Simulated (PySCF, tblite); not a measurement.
# C7H12BF: geometry, infrared bands and NMR shifts

Wanted: the infrared bands and NMR shifts of C7H12BF (`C=C[C@@H]1BC[C@@H](F)[C@H]1C`), by calculation.

The runs use tblite 0.8.0 and PySCF 2.14.0, with density-fitted response routines of our own; the level of theory stands in each step. All values are computed, except where a source is named. Atoms count from 0, in the outputs and in this text.

### 1 Starting geometry

21 atoms, charge 0, multiplicity 1; geometry from: force field or distance geometry start.

Bonds of the start (Å): C0–C1 1.34, C1–C2 1.51, C2–B3 1.58, B3–C4 1.58, C4–C5 1.52, C5–F6 1.39, C5–C7 1.55, C7–C8 1.53, C7–C2 1.54, C0–H9 1.09, C0–H10 1.08, C1–H11 1.08, C2–H12 1.11, B3–H13 1.19, C4–H14 1.10, C4–H15 1.11, C5–H16 1.11, C7–H17 1.12, C8–H18 1.11, C8–H19 1.11, C8–H20 1.11.

### 2 Optimising the geometry with GFN2-xTB

Job settings and geometry (Å):

```
{"job": {"kind": "relax", "xc": "GFN2-xTB", "basis": "xTB"}, "charge": 0, "multiplicity": 1}
C      2.425100     1.558100    -0.623200
C      1.491600     0.702300    -1.071600
C      0.724100    -0.175300    -0.106700
B      0.471400    -1.601800    -0.730800
C     -1.054300    -1.980100    -0.541100
C     -1.609400    -0.872500     0.345500
F     -1.550600    -1.284100     1.667200
C     -0.702000     0.365100     0.128700
C     -0.769500     1.360800     1.283200
H      2.648000     1.638300     0.439000
H      2.936700     2.199000    -1.327100
H      1.257800     0.676000    -2.121600
H      1.252600    -0.304500     0.862900
H      1.307400    -2.441400    -0.603800
H     -1.178700    -2.972300    -0.084200
H     -1.549800    -1.953800    -1.530900
H     -2.659800    -0.641300     0.090200
H     -1.073700     0.868800    -0.796300
H     -0.163800     2.262200     1.045900
H     -1.819300     1.691000     1.447200
H     -0.392800     0.922400     2.227100
```

The run is started by

```sh
$ OMP_NUM_THREADS=1 python probes_run.py task.json out
```

One launch serves the whole session: the jobs run in the order shown.

Output:

```text
step      E/eV     max force
  0    -735.34788    2.277
  1    -735.50556    1.525
  2    -735.61497    0.955
  3    -735.67109    0.727
  4    -735.70529    0.353
  5    -735.71903    0.368
  6    -735.73697    0.316
  7    -735.74958    0.246
  8    -735.75969    0.243
  9    -735.76667    0.204
 10    -735.77340    0.181
 11    -735.77952    0.179
 12    -735.78409    0.128
 13    -735.78690    0.108
 14    -735.78918    0.106
 15    -735.79131    0.103
 16    -735.79287    0.085
 17    -735.79397    0.069
 18    -735.79504    0.071
 19    -735.79633    0.094
 20    -735.79756    0.082
 21    -735.79840    0.061
 22    -735.79905    0.060
 23    -735.79983    0.074
 24    -735.80087    0.094
 25    -735.80199    0.076
 26    -735.80298    0.082
 27    -735.80392    0.093
 28    -735.80507    0.095
 29    -735.80653    0.108
 30    -735.80792    0.085
 31    -735.80891    0.090
 32    -735.80969    0.081
 33    -735.81053    0.067
 34    -735.81142    0.069
 35    -735.81225    0.058
 36    -735.81294    0.048
 37    -735.81358    0.069
 38    -735.81437    0.079
 39    -735.81541    0.072
 40    -735.81660    0.073
 41    -735.81777    0.076
 42    -735.81890    0.079
 43    -735.82019    0.094
 44    -735.82178    0.081
 45    -735.82346    0.090
 46    -735.82478    0.069
 47    -735.82562    0.062
 48    -735.82627    0.068
 49    -735.82699    0.065
 50    -735.82784    0.066
 51    -735.82844    0.064
 52    -735.82898    0.046
 53    -735.82944    0.045
 54    -735.82987    0.042
 55    -735.83032    0.045
 56    -735.83078    0.050
 57    -735.83127    0.050
 58    -735.83177    0.050
 59    -735.83224    0.047
 60    -735.83260    0.048
 61    -735.83288    0.043
 62    -735.83313    0.044
 63    -735.83341    0.046
 64    -735.83372    0.039
 65    -735.83402    0.036
 66    -735.83428    0.037
 67    -735.83456    0.039
 68    -735.83492    0.042
 69    -735.83537    0.049
 70    -735.83581    0.050
 71    -735.83618    0.037
 72    -735.83653    0.047
 73    -735.83692    0.049
 74    -735.83731    0.062
 75    -735.83758    0.044
 76    -735.83775    0.026
 77    -735.83790    0.027
 78    -735.83811    0.045
 79    -735.83835    0.053
 80    -735.83853    0.036
 81    -735.83865    0.028
 82    -735.83874    0.020
 83    -735.83884    0.028
 84    -735.83893    0.029
 85    -735.83903    0.022
 86    -735.83913    0.022
 87    -735.83922    0.022
 88    -735.83931    0.021
 89    -735.83939    0.020
 90    -735.83946    0.018
 91    -735.83952    0.018
 92    -735.83956    0.015
 93    -735.83959    0.012
 94    -735.83963    0.014
 95    -735.83967    0.015
 96    -735.83970    0.011
 97    -735.83972    0.011
 98    -735.83973    0.010
 99    -735.83975    0.012
100    -735.83977    0.015
101    -735.83979    0.013
102    -735.83981    0.011
103    -735.83983    0.009
```

Step by step: (not every step is listed)

| step | energy from step 0 (eV) | largest force (eV/Å) |
| --- | --- | --- |
| 0 | 0.0000 | 2.2773 |
| 1 | -0.1577 | 1.5247 |
| 2 | -0.2671 | 0.9553 |
| 3 | -0.3232 | 0.7273 |
| 4 | -0.3574 | 0.3531 |
| 5 | -0.3711 | 0.3679 |
| 6 | -0.3891 | 0.3164 |
| 7 | -0.4017 | 0.2463 |
| 8 | -0.4118 | 0.2430 |
| 17 | -0.4461 | 0.0693 |
| 26 | -0.4551 | 0.0821 |
| 35 | -0.4644 | 0.0578 |
| 44 | -0.4739 | 0.0809 |
| 53 | -0.4816 | 0.0454 |
| 62 | -0.4852 | 0.0445 |
| 71 | -0.4883 | 0.0366 |
| 80 | -0.4906 | 0.0359 |
| 89 | -0.4915 | 0.0205 |
| 98 | -0.4918 | 0.0098 |
| 99 | -0.4919 | 0.0117 |
| 100 | -0.4919 | 0.0147 |
| 101 | -0.4919 | 0.0127 |
| 102 | -0.4919 | 0.0108 |
| 103 | -0.4919 | 0.0094 |

Close pairs (by a distance rule), those that changed most:

| bond | before (Å) | after (Å) | change (Å) |
| --- | --- | --- | --- |
| B3–H13 | 1.192 | 1.165 | -0.026 |
| C8–H19 | 1.113 | 1.088 | -0.024 |
| C8–H18 | 1.112 | 1.088 | -0.024 |
| C0–C1 | 1.343 | 1.321 | -0.023 |
| C7–H17 | 1.117 | 1.096 | -0.021 |
| C1–C2 | 1.513 | 1.493 | -0.020 |
| C8–H20 | 1.107 | 1.088 | -0.019 |
| C5–C7 | 1.550 | 1.534 | -0.016 |

The final coordinates are the input of the step that follows.

### 3 Infrared spectrum with GFN2-xTB

Job settings and geometry (Å):

```
{"job": {"kind": "ir", "xc": "GFN2-xTB", "basis": "xTB"}, "charge": 0, "multiplicity": 1}
C      2.620016     1.371325    -0.535861
C      1.464478     0.862828    -0.923701
C      0.654054    -0.119195    -0.143778
B      0.506556    -1.591063    -0.704628
C     -0.986192    -2.027686    -0.446668
C     -1.567669    -0.924145     0.445491
F     -1.323860    -1.256366     1.770351
C     -0.801803     0.354367     0.084088
C     -0.924724     1.456179     1.127462
H      3.069324     1.102966     0.406440
H      3.169592     2.070425    -1.143334
H      1.037734     1.154548    -1.875761
H      1.119824    -0.234714     0.845779
H      1.342389    -2.232229    -1.203187
H     -1.123874    -3.004156     0.019102
H     -1.542563    -2.057205    -1.386335
H     -2.655757    -0.809898     0.374604
H     -1.204769     0.712275    -0.869764
H     -0.310564     2.307622     0.842566
H     -1.957895     1.786195     1.218407
H     -0.593218     1.094872     2.098254
```

Output:

```text
mode    cm-1     km/mol
  1      60.1      0.02
  2      69.6      1.84
  3     119.5      3.33
  4     202.9      0.14
  5     219.3      1.61
  6     226.1      0.40
  7     276.1      3.02
  8     332.4      5.29
  9     361.8      5.21
 10     404.9      0.33
 11     518.6      2.46
 12     559.1      8.16
 13     584.0      2.71
 14     645.6      1.75
 15     708.4      0.01
 16     760.3     31.09
 17     820.1     47.17
 18     857.6     28.12
 19     877.8      3.81
 20     888.9     16.25
 21     947.6     92.50
 22     957.9      5.15
 23     977.2     15.62
 24    1021.5     11.21
 25    1024.2     10.91
 26    1052.5     44.32
 27    1060.0      8.41
 28    1091.6     19.33
 29    1116.5     11.46
 30    1157.3     63.64
 31    1170.5     33.26
 32    1189.9     54.63
 33    1204.8      8.98
 34    1221.7     11.30
 35    1268.2     15.81
 36    1294.3      0.77
 37    1300.8     14.84
 38    1311.3     22.41
 39    1323.8      4.55
 40    1412.7      2.94
 41    1419.1     11.30
 42    1426.4     18.28
 43    1495.8      2.18
 44    1499.2      3.40
 45    1709.5     31.72
 46    2689.5    122.58
 47    2885.9     13.76
 48    2913.7     51.86
 49    2930.3     54.14
 50    2966.9     23.55
 51    3000.6     18.16
 52    3026.6     43.66
 53    3034.6     27.83
 54    3041.8     16.22
 55    3043.3     47.64
 56    3096.6     24.41
 57    3121.4     58.95
```

Which atoms move in the most intense modes:

| cm⁻¹ | km/mol | atoms |
| --- | --- | --- |
| 948 | 92.5 | C5 18 %, F6 14 %, H15 11 % |
| 1157 | 63.6 | C5 18 %, H15 15 %, C2 15 %, C7 14 % |
| 1190 | 54.6 | C2 24 %, H12 21 % |
| 2690 | 122.6 | H13 92 % |
| 2914 | 51.9 | H16 89 % |
| 2930 | 54.1 | H17 89 % |
| 3043 | 47.6 | H20 63 %, H11 27 % |
| 3121 | 59.0 | H10 60 %, H9 29 % |

### 4 Shielding tensors: PBE0/pcSseg-1

Same as in step 3 but for these lines:

```diff
@@ -1,2 +1,2 @@
-{"job": {"kind": "ir", "xc": "GFN2-xTB", "basis": "xTB"}, "charge": 0, "multiplicity": 1}
+{"job": {"kind": "nmr", "xc": "PBE0", "basis": "pcSseg-1"}, "charge": 0, "multiplicity": 1}
 C      2.620016     1.371325    -0.535861
```

With the program's defaults for keys left out, this is: GIAO PBE0/pcSseg-1 NMR shielding, non-relativistic, gas phase.

Output:

```text
coarse grid: 17216 points
cycle   1  E = -397.9778234318  dE =  1.046e+00  |g| = 6.098e-01  |ddm| = 3.988e+00
cycle   2  E = -397.9544967067  dE =  2.333e-02  |g| = 7.504e-01  |ddm| = 1.138e+00
cycle   3  E = -398.0587238970  dE = -1.042e-01  |g| = 8.516e-02  |ddm| = 6.508e-01
cycle   4  E = -398.0598291894  dE = -1.105e-03  |g| = 3.390e-02  |ddm| = 8.735e-02
cycle   5  E = -398.0600582714  dE = -2.291e-04  |g| = 5.565e-03  |ddm| = 3.265e-02
cycle   6  E = -398.0600643451  dE = -6.074e-06  |g| = 1.982e-03  |ddm| = 7.332e-03
final grid: 165736 points
cycle   7  E = -398.1209805971  dE = -6.735e-05  |g| = 1.024e-02  |ddm| = 4.404e-02
cycle   8  E = -398.1209663203  dE =  1.428e-05  |g| = 1.323e-02  |ddm| = 2.179e-02
cycle   9  E = -398.1210068660  dE = -4.055e-05  |g| = 1.569e-03  |ddm| = 1.250e-02
cycle  10  E = -398.1210073278  dE = -4.619e-07  |g| = 3.721e-04  |ddm| = 1.510e-03
cycle  11  E = -398.1210073542  dE = -2.644e-08  |g| = 1.447e-04  |ddm| = 3.652e-04
cycle  12  E = -398.1210073591  dE = -4.875e-09  |g| = 3.795e-05  |ddm| = 1.412e-04
cycle  13  E = -398.1210073594  dE = -3.073e-10  |g| = 1.004e-05  |ddm| = 4.188e-05
converged SCF energy = -398.1210073594

GIAO shielding tensors (ppm)
atom      isotropic    diamagn.    paramagn.     s11        s22        s33       span
  0 C       65.413     253.033    -187.620    -46.506     85.954    156.792    203.298
  1 C       38.900     253.924    -215.024    -84.207     46.784    154.124    238.330
  2 C      125.201     252.030    -126.829    110.406    123.807    141.389     30.983
  3 B        4.071     189.276    -185.206    -62.300    -31.974    106.487    168.787
  4 C      145.479     256.619    -111.141    130.985    140.363    165.088     34.103
  5 C       84.413     244.936    -160.523     55.711     80.173    117.355     61.644
  6 F      392.138     476.719     -84.581    366.749    378.483    431.183     64.433
  7 C      135.883     250.981    -115.098    116.025    137.115    154.509     38.484
  8 C      171.510     245.610     -74.100    158.044    169.445    187.042     28.998
  9 H       26.254      31.597      -5.342     22.523     25.825     30.414      7.891
 10 H       26.336      28.296      -1.960     23.071     25.508     30.429      7.358
 11 H       25.807      31.757      -5.950     23.212     24.919     29.289      6.077
 12 H       29.625      34.057      -4.432     25.432     29.639     33.804      8.372
 13 H       23.562      29.946      -6.384     17.943     25.852     26.892      8.948
 14 H       29.425      29.608      -0.184     25.055     28.253     34.966      9.911
 15 H       30.288      30.604      -0.316     25.655     28.281     36.927     11.272
 16 H       26.365      31.472      -5.107     23.857     25.337     29.902      6.045
 17 H       30.089      34.742      -4.653     27.657     28.404     34.207      6.550
 18 H       30.282      30.413      -0.131     24.997     29.973     35.876     10.879
 19 H       30.461      29.559       0.901     25.632     27.580     38.169     12.536
 20 H       30.388      30.703      -0.315     26.632     28.987     35.545      8.913
```

It took 56 s on 1 thread of Arm Neoverse V1, shared host; peak memory 1 GiB.

The references, computed at this level on geometries of the same kind, shield at (ppm): ¹H TMS 31.72, ¹³C TMS 186.9, ¹⁹F CFCl3 170.9, ¹¹B BF3·OEt2 100.1. Their shielding less the atom's gives the shift. The references are single molecules in the gas phase, so shifts against H2O, NH3, PH3, H3PO4 or CFCl3 are not on the usual liquid scales and can be off by tens of ppm. Atoms listed in one row are averaged.

| atoms | environment | σ (ppm) | δ (ppm) | δ scaled to CDCl3 |
| --- | --- | --- | --- | --- |
| C1 | alkene CH | 38.9 | 148.0 | 142.6 |
| C0 | terminal =CH2 carbon | 65.4 | 121.5 | 116.7 |
| C5 | sp3 CH bonded to F | 84.4 | 102.5 | 98.1 |
| C2 | allylic sp3 CH bonded to B | 125.2 | 61.7 | 58.3 |
| C7 | sp3 CH in a ring | 135.9 | 51.0 | 47.9 |
| C4 | sp3 CH2 bonded to B | 145.5 | 41.4 | 38.5 |
| C8 | methyl carbon | 171.5 | 15.4 | 13.1 |
| H13 | hydrogen on a boron bonded to 2 C, in a 5-membered ring | 23.56 | 8.15 | – |
| H11 | hydrogen on an alkene CH | 25.81 | 5.91 | 5.68 |
| H9 | hydrogen on a terminal =CH2 carbon | 26.25 | 5.46 | 5.26 |
| H10 | hydrogen on a terminal =CH2 carbon | 26.34 | 5.38 | 5.18 |
| H16 | hydrogen on an sp3 CH bonded to F | 26.37 | 5.35 | 5.15 |
| H14 | hydrogen on an sp3 CH2 bonded to B | 29.42 | 2.29 | 2.27 |
| H12 | hydrogen on an allylic sp3 CH bonded to B | 29.63 | 2.09 | 2.08 |
| H17 | hydrogen on an sp3 CH in a ring | 30.09 | 1.63 | 1.64 |
| H15 | hydrogen on an sp3 CH2 bonded to B | 30.29 | 1.43 | 1.45 |
| H18, H19, H20 | hydrogen on a methyl carbon | 30.38 | 1.34 | 1.37 |
| B3 | boron bonded to 2 C, H, in a 5-membered ring | 4.1 | 96.0 | – |
| F6 | fluorine on an sp3 carbon | 392.1 | -221.2 | – |

The scaled column applies a straight-line fit of computed shieldings to shifts measured in CDCl3, and one for carbons that bear F (root-mean-square error 0.16 ppm for H, 1.9 ppm for C).

The run also stored atomic charges by several schemes (e):

| atoms | Mulliken | IAO | Hirshfeld | ESP fit |
| --- | --- | --- | --- | --- |
| C0 | -0.14 | -0.33 | -0.11 | -0.48 |
| C1 | -0.16 | -0.12 | -0.03 | -0.21 |
| C2 | -0.43 | -0.26 | -0.10 | -0.07 |
| B3 | 0.47 | 0.21 | 0.19 | 0.39 |
| C4 | -0.45 | -0.44 | -0.15 | -0.58 |
| C5 | 0.23 | 0.18 | 0.06 | 0.30 |
| F6 | -0.35 | -0.34 | -0.11 | -0.28 |
| C7 | -0.34 | -0.11 | -0.03 | 0.20 |
| C8 | -0.16 | -0.42 | -0.13 | -0.52 |

Mayer bond orders: C0–C1 1.99, C1–C2 1.02, C2–B3 0.94, B3–C4 0.96, C4–C5 1.05, C5–F6 0.85, C5–C7 0.98, C7–C8 1.04, C7–C2 0.95.

Ring of atoms C2, B3, C4, C5, C7: NICS(0) 1.8, NICS(1) -2.7, NICS(1)zz -1.8 ppm (means of both faces).

Orbitals, density, ELF and potential are computed afterwards from the orbital file.

Frontier orbitals at PBE0/pcSseg-1, with the share of their density that lies nearest to each atom:

| orbital | energy (eV) | lies on |
| --- | --- | --- |
| HOMO | -7.17 | C0 34 %; C1 24 %; C2 9 % |
| LUMO | -1.23 | B3 51 %; H13 15 %; H12, H15 about 7 % each |

ELF in a plane through or near 9 of the atoms.

Values, 10 rows by 14 columns:
```
0.00 0.00 0.00 0.00 0.00 0.00 0.00 0.00 0.00 0.00 0.00 0.00 0.00 0.00
0.00 0.00 0.00 0.00 0.00 0.00 0.13 0.01 0.00 0.00 0.00 0.00 0.00 0.00
0.00 0.00 0.00 0.00 0.00 0.69 1.00 0.39 0.88 0.17 0.00 0.00 0.00 0.00
0.00 0.00 0.00 0.08 0.28 0.02 0.63 0.44 1.00 0.08 0.01 0.00 0.00 0.00
0.00 0.00 0.00 0.85 0.99 0.66 0.15 0.55 0.05 0.61 0.53 0.17 0.01 0.00
0.00 0.00 0.00 0.02 0.50 0.75 0.29 0.58 0.91 0.76 0.56 0.99 0.66 0.00
0.00 0.00 0.00 0.14 0.67 0.13 0.50 0.86 0.38 0.81 0.57 0.84 0.16 0.00
0.00 0.00 0.00 0.05 0.15 0.18 0.73 0.94 0.04 0.15 0.17 0.01 0.00 0.00
0.00 0.00 0.00 0.00 0.00 0.00 0.84 0.97 0.13 0.00 0.00 0.00 0.00 0.00
0.00 0.00 0.00 0.00 0.00 0.00 0.00 0.00 0.00 0.00 0.00 0.00 0.00 0.00
```
The map spans 13.0 Å across and 10.9 Å up, centred on the molecule. Atoms in the plane (x, y in Å): C1 (1.8, -0.5), C4 (-1.9, -1.3), C5 (-1.9, 0.3), C7 (-0.4, 0.7), C8 (0.0, 2.1), H10 (3.9, -0.5), H16 (-2.6, 0.8), H18 (1.0, 2.2), H19 (-0.7, 2.8).

log10 of the density (e/Å³) in the same plane.

Ten even steps from '0' (-4.0) to '9' (1.0):
```
0000000000000000000000000000
0000000000001100000000000000
0000000000123322110000000000
0000000002345544321000000000
0000000013467766543100000000
0000001223478888754210000000
0000013444467888754322100000
0000134566667877654443320000
0000135688888976555555432100
0000134678988887777777653200
0000134578877788888888754200
0000134578876788888888754200
0000134679987777677766643200
0000134577777766555554432000
0000023455567765433333210000
0000012233456665422211000000
0000000112234544310000000000
0000000000122332100000000000
0000000000001110000000000000
0000000000000000000000000000
```
The map spans 13.0 Å across and 10.9 Å up, centred on the molecule. Atoms in the plane (x, y in Å): C1 (1.8, -0.5), C4 (-1.9, -1.3), C5 (-1.9, 0.3), C7 (-0.4, 0.7), C8 (0.0, 2.1), H10 (3.9, -0.5), H16 (-2.6, 0.8), H18 (1.0, 2.2), H19 (-0.7, 2.8).

On the surface of density 0.002 e/bohr³ the electrostatic potential runs from -1.08 V near F6 to 1.25 V near B3.

### 5 Outcome

| quantity | value |
| --- | --- |
| strongest single infrared mode (GFN2-xTB) | 2690 cm⁻¹, 123 km/mol |
| zero-point energy (GFN2-xTB) | 108.5 kcal/mol |
| ¹³C shifts against TMS (PBE0/pcSseg-1) | 148.0, 121.5, 102.5, 61.7, 51.0, 41.4, 15.4 ppm |
| ¹H shifts against TMS (PBE0/pcSseg-1, means over atoms taken as alike) | 8.15, 5.91, 5.46, 5.38, 5.35, 2.29, 2.09, 1.63, 1.43, 1.34 ppm |
| ¹¹B shifts against BF3·OEt2 (PBE0/pcSseg-1) | 96.0 ppm |
| ¹⁹F shifts against CFCl3 (PBE0/pcSseg-1) | -221.2 ppm |
| surface potential, least and greatest | -1.08 V and 1.25 V |

**Reading.** The optimisation took 103 steps and gained 0.492 eV; among the close pairs (by a distance rule), B3–H13 changed most, from 1.192 to 1.165 Å. All 57 modes are real, so the xTB geometry is a minimum. The strongest single mode, at 2690 cm⁻¹, moves mainly H13. Unscaled tight-binding wavenumbers are off by several per cent, some by more. Its intensities can rank the bands wrongly. C1 (alkene CH) lies farthest downfield among carbon, at 148.0 ppm; as expected for a trigonal carbon in a double bond. At PBE0/pcSseg-1: Shielding is most anisotropic at C1 (span 238 ppm, paramagnetic term -215 ppm). By nearest atom (PBE0/pcSseg-1), the HOMO sits on C0 34 %; C1 24 % and the LUMO on B3 51 %; H13 15 %.
